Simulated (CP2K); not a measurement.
**AlClF2 (SMILES [F][Al]([F])[Cl]): GFN1-xTB**

Aim: the energy change on altering one bond length of AlClF2 at GFN1-xTB, from 2 runs. 

The calculation is run with CP2K 2026.2.

5 further runs of the same task are left out: 2 that didn't finish, 3 set aside as unsound or not needed.

### Step 1. Starting point

The species is AlClF2 (4 atoms), meant as a singlet with charge 0. As SMILES, `[F][Al]([F])[Cl]`. The shape is that of a PBE0-D4/def2-TZVP optimisation.

Bond lengths: F1–Al2 1.631 Å, Al2–F3 1.631 Å, Al2–Cl4 2.061 Å. Angles: F1–Al2–F3 119.0°, F1–Al2–Cl4 120.5°, F3–Al2–Cl4 120.5°.

### Step 2. The energy at GFN1-xTB

molecule.pdb reads:

```
HETATM    1 F    MOL A   1       0.997   0.722   1.150  1.00  0.00           F
HETATM    2 Al   MOL A   1       0.069  -0.051   0.054  1.00  0.00          AL
HETATM    3 F    MOL A   1       0.273  -1.654  -0.165  1.00  0.00           F
HETATM    4 Cl   MOL A   1      -1.340   0.983  -1.039  1.00  0.00          CL
END
```

molecule.inp reads:

```
&GLOBAL
 PROJECT_NAME molecule
 RUN_TYPE ENERGY
 PRINT_LEVEL MEDIUM
&END GLOBAL

&FORCE_EVAL
 METHOD Quickstep
 &DFT
  CHARGE 0
  MULTIPLICITY 1
  &QS
   METHOD XTB
   EPS_DEFAULT 1.0E-10
   &XTB
    GFN_TYPE TBLITE
    &TBLITE
     METHOD GFN1
    &END TBLITE
    CHECK_ATOMIC_CHARGES F
   &END XTB
  &END QS
  # no periodic images
  &POISSON
   PERIODIC NONE
   POISSON_SOLVER ANALYTIC
  &END POISSON
  # self-consistent field
  &SCF
   SCF_GUESS ATOMIC
   EPS_SCF 1.0E-07
   MAX_SCF 150
   ADDED_MOS 2
   &DIAGONALIZATION
    ALGORITHM STANDARD
   &END DIAGONALIZATION
   &MIXING
    METHOD DIRECT_P_MIXING
    ALPHA 0.4
   &END MIXING
   &SMEAR ON
    METHOD FERMI_DIRAC
    ELECTRONIC_TEMPERATURE [K] 300
   &END SMEAR
  &END SCF
  &PRINT
   &MOMENTS
    PERIODIC F
    REFERENCE COM
    MAX_MOMENT 1
   &END MOMENTS
   &MO ON
    ENERGIES T
    OCCUPATION_NUMBERS T
    NDIGITS 6
    &EACH
     QS_SCF 0
    &END EACH
    ADD_LAST NUMERIC
   &END MO
   &HIRSHFELD OFF
   &END HIRSHFELD
  &END PRINT
 &END DFT
 # structure
 &SUBSYS
  &CELL
   ABC [angstrom] 12.3 12.6 12.2
   PERIODIC NONE
  &END CELL
  &TOPOLOGY
   COORD_FILE_NAME molecule.pdb
   COORD_FILE_FORMAT PDB
   CONN_FILE_FORMAT OFF
   &CENTER_COORDINATES
   &END CENTER_COORDINATES
  &END TOPOLOGY
 &END SUBSYS
&END FORCE_EVAL
```

Command:

```console
$ OMP_NUM_THREADS=1 cp2k.psmp molecule.inp > molecule.out
```

Log (excerpt; [...] marks lines left out):

```text
CP2K| version string:                                       CP2K version 2026.2
[...]
 GLOBAL| Method name                                                        CP2K
[...]
 GLOBAL| Run type                                                         ENERGY
[...]
                             - Atoms:                                          4
[...]
                             - Spherical basis functions:                     26
[...]
 Number of electrons:                                                         24
[...]
  *** SCF run converged in    17 steps ***
[...]
  Fermi energy:                                                -0.35629767880539
[...]
 TB_DIPOLE| Moment [Debye]         -1.44279123       1.05748905      -1.11757579
 TB_DIPOLE| Derivative [a.u.]       0.00000000       0.00000000       0.00000000
[...]
 ENERGY| Total FORCE_EVAL ( QS ) energy [hartree]            -16.023684737158867
[...]
```

Wall time 0.26 s (1 thread of Arm Neoverse V1, shared host).

### Step 3. The distorted shape

molecule.pdb, as its differences from that of step 2:

```diff
@@ -1,2 +1,2 @@
-HETATM    1 F    MOL A   1       0.997   0.722   1.150  1.00  0.00           F
+HETATM    1 F    MOL A   1       1.136   0.838   1.314  1.00  0.00           F
 HETATM    2 Al   MOL A   1       0.069  -0.051   0.054  1.00  0.00          AL
```

gas.inp reads:

```
&GLOBAL
    PROJECT_NAME gas
    RUN_TYPE ENERGY
    PRINT_LEVEL MEDIUM
&END GLOBAL
&FORCE_EVAL
    METHOD Quickstep
    &DFT
        &QS
            METHOD XTB
            EPS_DEFAULT 1.0E-10
            &XTB
                GFN_TYPE TBLITE
                &TBLITE
                    METHOD GFN1
                &END TBLITE
                CHECK_ATOMIC_CHARGES F
            &END XTB
        &END QS
        # cluster boundary conditions
        &POISSON
            PERIODIC NONE
            POISSON_SOLVER ANALYTIC
        &END POISSON
        # SCF settings
        &SCF
            SCF_GUESS ATOMIC
            EPS_SCF 1.0E-07
            MAX_SCF 150
            ADDED_MOS 2
            &DIAGONALIZATION
                ALGORITHM STANDARD
            &END DIAGONALIZATION
            &MIXING
                METHOD DIRECT_P_MIXING
                ALPHA 0.4
            &END MIXING
            &SMEAR ON
                METHOD FERMI_DIRAC
                ELECTRONIC_TEMPERATURE [K] 300
            &END SMEAR
        &END SCF
        &PRINT
            &MOMENTS
                PERIODIC F
                REFERENCE COM
                MAX_MOMENT 1
            &END MOMENTS
            &MO ON
                ENERGIES T
                OCCUPATION_NUMBERS T
                NDIGITS 6
                &EACH
                    QS_SCF 0
                &END EACH
                ADD_LAST NUMERIC
            &END MO
            &HIRSHFELD OFF
            &END HIRSHFELD
        &END PRINT
    &END DFT
    # atoms, cell and kinds
    &SUBSYS
        &CELL
            ABC 12.5 12.6 12.4
            PERIODIC NONE
        &END CELL
        &TOPOLOGY
            COORD_FILE_NAME molecule.pdb
            COORD_FILE_FORMAT PDB
            CONN_FILE_FORMAT OFF
            &CENTER_COORDINATES
            &END CENTER_COORDINATES
        &END TOPOLOGY
    &END SUBSYS
&END FORCE_EVAL
```

Command:

```console
$ OMP_NUM_THREADS=1 cp2k.psmp -i gas.inp -o gas.out
```

Log (excerpt; [...] marks lines left out):

```text
CP2K| version string:                                       CP2K version 2026.2
[...]
 GLOBAL| Method name                                                        CP2K
[...]
 GLOBAL| Run type                                                         ENERGY
[...]
                             - Atoms:                                          4
[...]
                             - Spherical basis functions:                     26
[...]
 Number of electrons:                                                         24
[...]
  *** SCF run converged in    20 steps ***
[...]
  Fermi energy:                                                -0.38472553269679
[...]
 TB_DIPOLE| Moment [Debye]         -1.98439577       0.83539710      -1.69768410
 TB_DIPOLE| Derivative [a.u.]       0.00000000       0.00000000       0.00000000
[...]
 ENERGY| Total FORCE_EVAL ( QS ) energy [hartree]            -16.008749690251079
[...]
```

Run time: 0.28 s. Hardware: 1 thread of Arm Neoverse V1, shared host.

### Step 4. What came out

At GFN1-xTB:

| quantity | value |
| --- | --- |
| first shape: total energy | -16.02368 Eh |
| first shape: dipole moment (from atomic charges alone) | 2.11 D |
| first shape: HOMO energy | -13.65 eV |
| first shape: LUMO energy | -8.80 eV |
| first shape: HOMO–LUMO gap | 4.85 eV |
| first shape: dispersion energy | -2.18 kJ/mol |
| distorted shape: total energy | -16.00875 Eh |
| distorted shape: dipole moment (from atomic charges alone) | 2.74 D |
| distorted shape: HOMO energy | -13.64 eV |
| distorted shape: LUMO energy | -9.57 eV |
| distorted shape: HOMO–LUMO gap | 4.07 eV |
| distorted shape: dispersion energy | -2.16 kJ/mol |
| energy change with the F1–Al2 bond stretched from 1.631 to 1.875 Å | 0.406 eV |

With the F1–Al2 bond stretched from 1.631 to 1.875 Å the energy rises by 0.41 eV (9.4 kcal/mol). The first shape isn't relaxed at this level, so the change isn't measured from a minimum. The dipole (first shape) comes from point charges on the atoms alone, without atomic dipoles, so it is partial. The dipole (distorted shape) comes from point charges on the atoms alone, without atomic dipoles, so it is partial.
